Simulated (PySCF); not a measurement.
# CH7B2FN2: core binding energies at several levels of theory, part 2 of 4

PySCF 2.14.0. Atoms count from 0. Earlier steps stand in the parts before.

**5. Core holes by ΔSCF: PBE0, X2C**

What the job is given:

```
{"job": {"kind": "xps", "xc": "PBE0"}, "charge": 0, "multiplicity": 1}
B     -2.397281    -0.142111    -0.039481
N     -1.443226     0.878536    -0.110410
B      0.004476     0.777608    -0.076393
F      0.690382     1.928505    -0.189630
N      0.695096    -0.426887     0.065674
C      2.125458    -0.581597     0.102400
H     -2.033631    -1.292962     0.079562
H     -3.575591     0.123327    -0.096387
H     -1.784936     1.829197    -0.215634
H      0.154334    -1.278901     0.146647
H      2.600509     0.404846     0.018990
H      2.469919    -1.040222     1.045257
H      2.498765    -1.203683    -0.729517
```

Method: delta-SCF UKS PBE0, pcX-2 on the ionised atom, pcseg-1 elsewhere, spin-free X2C.

What it wrote:

```text
ground state, core basis on atom 0 (B), 150 functions
  cycle   1  E = -301.26464082  |g| = 4.91e-01
  cycle   2  E = -301.24887550  |g| = 6.04e-01
  cycle   3  E = -301.31305613  |g| = 4.98e-02
  cycle   4  E = -301.31350870  |g| = 1.98e-02
  cycle   5  E = -301.31358947  |g| = 7.19e-03
  cycle   6  E = -301.31359999  |g| = 1.58e-03
  cycle   7  E = -301.31360066  |g| = 3.00e-04
  E(ground) = -301.31373846 Eh
hole in B 1s of atom 0
  cycle   1  E = -293.72029165  |g| = 1.16e+00
  cycle   2  E = -292.26170818  |g| = 1.68e+00
  cycle   3  E = -293.90906644  |g| = 6.38e-01
  cycle   4  E = -294.10363975  |g| = 2.16e-01
  cycle   5  E = -294.12524291  |g| = 1.23e-01
  cycle   6  E = -294.13155697  |g| = 4.27e-02
  cycle   7  E = -294.13245536  |g| = 2.17e-02
  cycle   8  E = -294.13278360  |g| = 1.02e-02
  cycle   9  E = -294.13302086  |g| = 7.00e-03
  cycle  10  E = -294.13326876  |g| = 4.16e-03
  cycle  11  E = -294.13337988  |g| = 1.40e-03
  cycle  12  E = -294.13338262  |g| = 4.85e-04
  E(ion) = -294.13339339 Eh   <S^2> = 0.8844   hole on atom = 1.000   binding energy = 195.387 eV
ground state, core basis on atom 1 (N), 150 functions
  cycle   1  E = -301.33001454  |g| = 7.27e-02
  cycle   2  E = -301.32996634  |g| = 2.25e-02
  cycle   3  E = -301.32991790  |g| = 2.76e-02
  cycle   4  E = -301.33007082  |g| = 1.09e-03
  cycle   5  E = -301.33007199  |g| = 1.95e-04
  E(ground) = -301.32989920 Eh
hole in N 1s of atom 1
  cycle   1  E = -285.76895860  |g| = 1.87e+00
  cycle   2  E = -285.45427227  |g| = 1.86e+00
  cycle   3  E = -286.43189282  |g| = 3.03e-01
  cycle   4  E = -286.45337064  |g| = 1.63e-01
  cycle   5  E = -286.46386652  |g| = 2.47e-02
  cycle   6  E = -286.46408358  |g| = 9.06e-03
  cycle   7  E = -286.46411277  |g| = 2.73e-03
  cycle   8  E = -286.46411647  |g| = 8.22e-04
  cycle   9  E = -286.46411723  |g| = 3.34e-04
  E(ion) = -286.46386531 Eh   <S^2> = 0.7603   hole on atom = 1.000   binding energy = 404.525 eV
ground state, core basis on atom 2 (B), 150 functions
  cycle   1  E = -301.32026221  |g| = 5.25e-02
  cycle   2  E = -301.32018021  |g| = 3.57e-02
  cycle   3  E = -301.32036858  |g| = 1.81e-02
  cycle   4  E = -301.32043511  |g| = 3.49e-03
  cycle   5  E = -301.32043775  |g| = 5.24e-04
  cycle   6  E = -301.32043750  |g| = 8.87e-05
  E(ground) = -301.32006266 Eh
hole in B 1s of atom 2
  cycle   1  E = -293.67659407  |g| = 1.18e+00
  cycle   2  E = -293.21725906  |g| = 1.42e+00
  cycle   3  E = -294.00667217  |g| = 3.77e-01
  cycle   4  E = -294.05395987  |g| = 2.08e-01
  cycle   5  E = -294.07215733  |g| = 5.46e-02
  cycle   6  E = -294.07331677  |g| = 1.69e-02
  cycle   7  E = -294.07344733  |g| = 3.94e-03
  cycle   8  E = -294.07346449  |g| = 2.29e-03
  cycle   9  E = -294.07347476  |g| = 1.46e-03
  cycle  10  E = -294.07348006  |g| = 7.39e-04
  cycle  11  E = -294.07348093  |g| = 2.56e-04
  E(ion) = -294.07307876 Eh   <S^2> = 0.7740   hole on atom = 1.000   binding energy = 197.200 eV
ground state, core basis on atom 3 (F), 150 functions
  cycle   1  E = -301.36956826  |g| = 1.11e-01
  cycle   2  E = -301.36947670  |g| = 4.05e-02
  cycle   3  E = -301.36945988  |g| = 4.25e-02
  cycle   4  E = -301.36971513  |g| = 2.81e-03
  cycle   5  E = -301.36971701  |g| = 4.44e-04
  E(ground) = -301.36972859 Eh
hole in F 1s of atom 3
  cycle   1  E = -275.05692679  |g| = 2.60e+00
  cycle   2  E = -275.23086128  |g| = 1.94e+00
  cycle   3  E = -275.93127015  |g| = 2.55e-01
  cycle   4  E = -275.93578475  |g| = 1.86e-01
  cycle   5  E = -275.95089095  |g| = 1.84e-02
  cycle   6  E = -275.95099518  |g| = 1.09e-02
  cycle   7  E = -275.95104570  |g| = 1.67e-03
  cycle   8  E = -275.95104734  |g| = 5.01e-04
  cycle   9  E = -275.95104736  |g| = 1.50e-04
  E(ion) = -275.95089501 Eh   <S^2> = 0.7548   hole on atom = 1.000   binding energy = 691.682 eV
ground state, core basis on atom 4 (N), 150 functions
  cycle   1  E = -301.33018910  |g| = 1.03e-01
  cycle   2  E = -301.32920290  |g| = 1.08e-01
  cycle   3  E = -301.33098675  |g| = 2.22e-02
  cycle   4  E = -301.33106394  |g| = 4.69e-03
  cycle   5  E = -301.33106937  |g| = 3.03e-04
  E(ground) = -301.33113433 Eh
hole in N 1s of atom 4
  cycle   1  E = -285.76951468  |g| = 1.87e+00
  cycle   2  E = -285.40801196  |g| = 1.89e+00
  cycle   3  E = -286.43110604  |g| = 3.03e-01
  cycle   4  E = -286.45572050  |g| = 1.41e-01
  cycle   5  E = -286.46251103  |g| = 2.82e-02
  cycle   6  E = -286.46278455  |g| = 4.61e-03
  cycle   7  E = -286.46279477  |g| = 2.37e-03
  cycle   8  E = -286.46279797  |g| = 1.07e-03
  cycle   9  E = -286.46279829  |g| = 4.04e-04
  E(ion) = -286.46286619 Eh   <S^2> = 0.7600   hole on atom = 1.000   binding energy = 404.586 eV
ground state, core basis on atom 5 (C), 150 functions
  cycle   1  E = -301.31868654  |g| = 5.95e-02
  cycle   2  E = -301.31864246  |g| = 2.39e-02
  cycle   3  E = -301.31865839  |g| = 2.22e-02
  cycle   4  E = -301.31875675  |g| = 2.40e-03
  cycle   5  E = -301.31875758  |g| = 1.72e-04
  E(ground) = -301.31896211 Eh
hole in C 1s of atom 5
  cycle   1  E = -290.06935298  |g| = 1.51e+00
  cycle   2  E = -289.78769410  |g| = 1.54e+00
  cycle   3  E = -290.58571589  |g| = 2.47e-01
  cycle   4  E = -290.60748710  |g| = 7.44e-02
  cycle   5  E = -290.60968308  |g| = 2.24e-02
  cycle   6  E = -290.60989790  |g| = 5.89e-03
  cycle   7  E = -290.60991344  |g| = 2.65e-03
  cycle   8  E = -290.60991888  |g| = 1.14e-03
  cycle   9  E = -290.60992009  |g| = 3.29e-04
  E(ion) = -290.61024033 Eh   <S^2> = 0.7629   hole on atom = 1.000   binding energy = 291.399 eV
```

It took 47 s on 1 thread of Arm Neoverse V1, shared host; peak memory 0.57 GiB.

Binding energies by hole, beside the orbital energy of the ground state; the difference holds orbital relaxation and, for a density functional, its self-interaction error:

```
     hole  stands for                 environment          ΔSCF (eV)  −ε (eV)   ⟨S²⟩
B1s on B0          B0      boron bonded to N, 2 H  195.39 (doubtful)    184.5  0.884
N1s on N1          N1   nitrogen bonded to 2 B, H             404.53    391.6  0.760
B1s on B2          B2      boron bonded to F, 2 N             197.20    185.9  0.774
F1s on F3          F3        fluorine bonded to B             691.68    674.2  0.755
N1s on N4          N4  nitrogen bonded to C, B, H             404.59    391.6  0.760
C1s on C5          C5   methyl carbon bonded to N             291.40    279.1  0.763
```

Doubtful: the ion did not converge, its hole moved, or its ⟨S²⟩ is well above 0.75.

**6. X-ray photoelectron lines: PBE, X2C**

Same as in step 5 but for these lines:

```diff
@@ -1,2 +1,2 @@
-{"job": {"kind": "xps", "xc": "PBE0"}, "charge": 0, "multiplicity": 1}
+{"job": {"kind": "xps", "xc": "PBE"}, "charge": 0, "multiplicity": 1}
 B     -2.397281    -0.142111    -0.039481
```

Method: delta-SCF UKS PBE, pcX-2 on the ionised atom, pcseg-1 elsewhere, spin-free X2C.

What it wrote:

```text
ground state, core basis on atom 0 (B), 150 functions
  cycle   1  E = -301.20839378  |g| = 5.96e-01
  cycle   2  E = -301.09841910  |g| = 9.67e-01
  cycle   3  E = -301.28460167  |g| = 1.05e-01
  cycle   4  E = -301.28743822  |g| = 3.48e-02
  cycle   5  E = -301.28769784  |g| = 1.47e-02
  cycle   6  E = -301.28774163  |g| = 4.14e-03
  cycle   7  E = -301.28774642  |g| = 1.00e-03
  cycle   8  E = -301.28774581  |g| = 2.04e-04
  E(ground) = -301.28787898 Eh
hole in B 1s of atom 0
  cycle   1  E = -293.70772876  |g| = 1.17e+00
  cycle   2  E = -291.76807013  |g| = 1.96e+00
  cycle   3  E = -293.85516001  |g| = 7.11e-01
  cycle   4  E = -294.07283446  |g| = 3.41e-01
  cycle   5  E = -294.10505994  |g| = 2.17e-01
  cycle   6  E = -294.12459872  |g| = 8.82e-02
  cycle   7  E = -294.12881524  |g| = 1.72e-02
  cycle   8  E = -294.12895061  |g| = 1.24e-02
  cycle   9  E = -294.12905075  |g| = 7.94e-03
  cycle  10  E = -294.12909847  |g| = 3.61e-03
  cycle  11  E = -294.12911708  |g| = 1.02e-03
  cycle  12  E = -294.12911828  |g| = 3.08e-04
  E(ion) = -294.12909570 Eh   <S^2> = 0.8832   hole on atom = 1.000   binding energy = 194.800 eV
ground state, core basis on atom 1 (N), 150 functions
  cycle   1  E = -301.30347596  |g| = 9.15e-02
  cycle   2  E = -301.30319224  |g| = 4.30e-02
  cycle   3  E = -301.30279562  |g| = 6.15e-02
  cycle   4  E = -301.30357956  |g| = 4.96e-03
  cycle   5  E = -301.30358908  |g| = 5.59e-04
  cycle   6  E = -301.30358762  |g| = 2.82e-04
  E(ground) = -301.30331584 Eh
hole in N 1s of atom 1
  cycle   1  E = -285.75296789  |g| = 1.88e+00
  cycle   2  E = -284.83372419  |g| = 2.29e+00
  cycle   3  E = -286.35775775  |g| = 4.85e-01
  cycle   4  E = -286.37522510  |g| = 4.09e-01
  cycle   5  E = -286.44649871  |g| = 8.32e-02
  cycle   6  E = -286.44861042  |g| = 4.91e-02
  cycle   7  E = -286.44942897  |g| = 5.08e-03
  cycle   8  E = -286.44943773  |g| = 1.70e-03
  cycle   9  E = -286.44943950  |g| = 4.29e-04
  E(ion) = -286.44905043 Eh   <S^2> = 0.7585   hole on atom = 1.000   binding energy = 404.205 eV
ground state, core basis on atom 2 (B), 150 functions
  cycle   1  E = -301.29403448  |g| = 6.30e-02
  cycle   2  E = -301.29364332  |g| = 5.32e-02
  cycle   3  E = -301.29397078  |g| = 3.50e-02
  cycle   4  E = -301.29421579  |g| = 9.05e-03
  cycle   5  E = -301.29423605  |g| = 1.55e-03
  cycle   6  E = -301.29423643  |g| = 2.84e-04
  E(ground) = -301.29372473 Eh
hole in B 1s of atom 2
  cycle   1  E = -293.66534286  |g| = 1.19e+00
  cycle   2  E = -292.35731429  |g| = 1.96e+00
  cycle   3  E = -293.94431930  |g| = 4.85e-01
  cycle   4  E = -293.95825459  |g| = 4.80e-01
  cycle   5  E = -294.06268485  |g| = 1.29e-01
  cycle   6  E = -294.06878468  |g| = 4.53e-02
  cycle   7  E = -294.06950566  |g| = 1.68e-02
  cycle   8  E = -294.06961879  |g| = 4.99e-03
  cycle   9  E = -294.06963023  |g| = 1.44e-03
  cycle  10  E = -294.06963019  |g| = 5.44e-04
  cycle  11  E = -294.06963133  |g| = 2.57e-04
  E(ion) = -294.06907873 Eh   <S^2> = 0.7686   hole on atom = 1.000   binding energy = 196.593 eV
ground state, core basis on atom 3 (F), 150 functions
  cycle   1  E = -301.34253241  |g| = 1.40e-01
  cycle   2  E = -301.34196045  |g| = 7.23e-02
  cycle   3  E = -301.34154267  |g| = 8.94e-02
  cycle   4  E = -301.34276832  |g| = 8.77e-03
  cycle   5  E = -301.34278466  |g| = 1.72e-03
  cycle   6  E = -301.34278604  |g| = 3.86e-04
  E(ground) = -301.34276682 Eh
hole in F 1s of atom 3
  cycle   1  E = -275.03487910  |g| = 2.61e+00
  cycle   2  E = -274.78355070  |g| = 2.34e+00
  cycle   3  E = -275.84487058  |g| = 4.72e-01
  cycle   4  E = -275.80182644  |g| = 5.25e-01
  cycle   5  E = -275.93007022  |g| = 9.01e-02
  cycle   6  E = -275.93352700  |g| = 4.10e-02
  cycle   7  E = -275.93422162  |g| = 1.09e-02
  cycle   8  E = -275.93428550  |g| = 1.97e-03
  cycle   9  E = -275.93428757  |g| = 5.18e-04
  cycle  10  E = -275.93428722  |g| = 1.06e-04
  E(ion) = -275.93404534 Eh   <S^2> = 0.7538   hole on atom = 1.000   binding energy = 691.407 eV
ground state, core basis on atom 4 (N), 150 functions
  cycle   1  E = -301.30387015  |g| = 1.14e-01
  cycle   2  E = -301.30131746  |g| = 1.43e-01
  cycle   3  E = -301.30434203  |g| = 4.56e-02
  cycle   4  E = -301.30467731  |g| = 1.24e-02
  cycle   5  E = -301.30470850  |g| = 8.17e-04
  cycle   6  E = -301.30470791  |g| = 3.64e-04
  E(ground) = -301.30473118 Eh
hole in N 1s of atom 4
  cycle   1  E = -285.75311193  |g| = 1.89e+00
  cycle   2  E = -284.45659636  |g| = 2.47e+00
  cycle   3  E = -286.35500167  |g| = 4.64e-01
  cycle   4  E = -286.40235325  |g| = 3.40e-01
  cycle   5  E = -286.44517124  |g| = 9.26e-02
  cycle   6  E = -286.44814881  |g| = 2.21e-02
  cycle   7  E = -286.44841208  |g| = 4.55e-03
  cycle   8  E = -286.44842155  |g| = 2.58e-03
  cycle   9  E = -286.44842352  |g| = 7.99e-04
  cycle  10  E = -286.44842274  |g| = 1.92e-04
  E(ion) = -286.44844866 Eh   <S^2> = 0.7581   hole on atom = 1.000   binding energy = 404.260 eV
ground state, core basis on atom 5 (C), 150 functions
  cycle   1  E = -301.29269232  |g| = 7.33e-02
  cycle   2  E = -301.29256114  |g| = 3.16e-02
  cycle   3  E = -301.29243683  |g| = 4.03e-02
  cycle   4  E = -301.29275764  |g| = 6.33e-03
  cycle   5  E = -301.29276549  |g| = 5.09e-04
  cycle   6  E = -301.29276597  |g| = 1.97e-04
  E(ground) = -301.29297900 Eh
hole in C 1s of atom 5
  cycle   1  E = -290.05543589  |g| = 1.52e+00
  cycle   2  E = -286.80505109  |g| = 2.58e+00
  cycle   3  E = -289.27164121  |g| = 1.40e+00
  cycle   4  E = -290.52639915  |g| = 4.13e-01
  cycle   5  E = -290.58224738  |g| = 1.98e-01
  cycle   6  E = -290.59547127  |g| = 7.66e-02
  cycle   7  E = -290.59801814  |g| = 1.72e-02
  cycle   8  E = -290.59811233  |g| = 5.19e-03
  cycle   9  E = -290.59812291  |g| = 1.53e-03
  cycle  10  E = -290.59812455  |g| = 7.81e-04
  cycle  11  E = -290.59812417  |g| = 3.04e-04
  E(ion) = -290.59849122 Eh   <S^2> = 0.7605   hole on atom = 1.000   binding energy = 291.012 eV
```

It took 27 s on 1 thread of Arm Neoverse V1, shared host; peak memory 0.57 GiB.

The holes in one table. −ε is the ground-state orbital energy:

| hole | stands for | environment | ΔSCF (eV) | −ε (eV) | ⟨S²⟩ |
| --- | --- | --- | --- | --- | --- |
| B1s on B0 | B0 | boron bonded to N, 2 H | 194.80 (doubtful) | 176.9 | 0.883 |
| N1s on N1 | N1 | nitrogen bonded to 2 B, H | 404.21 | 380.7 | 0.759 |
| B1s on B2 | B2 | boron bonded to F, 2 N | 196.59 | 178.2 | 0.769 |
| F1s on F3 | F3 | fluorine bonded to B | 691.41 | 660.2 | 0.754 |
| N1s on N4 | N4 | nitrogen bonded to C, B, H | 404.26 | 380.8 | 0.758 |
| C1s on C5 | C5 | methyl carbon bonded to N | 291.01 | 269.9 | 0.760 |

Doubtful: the ion did not converge, its hole moved, or its ⟨S²⟩ is well above 0.75.

(Part 2 of 4 ends here.)
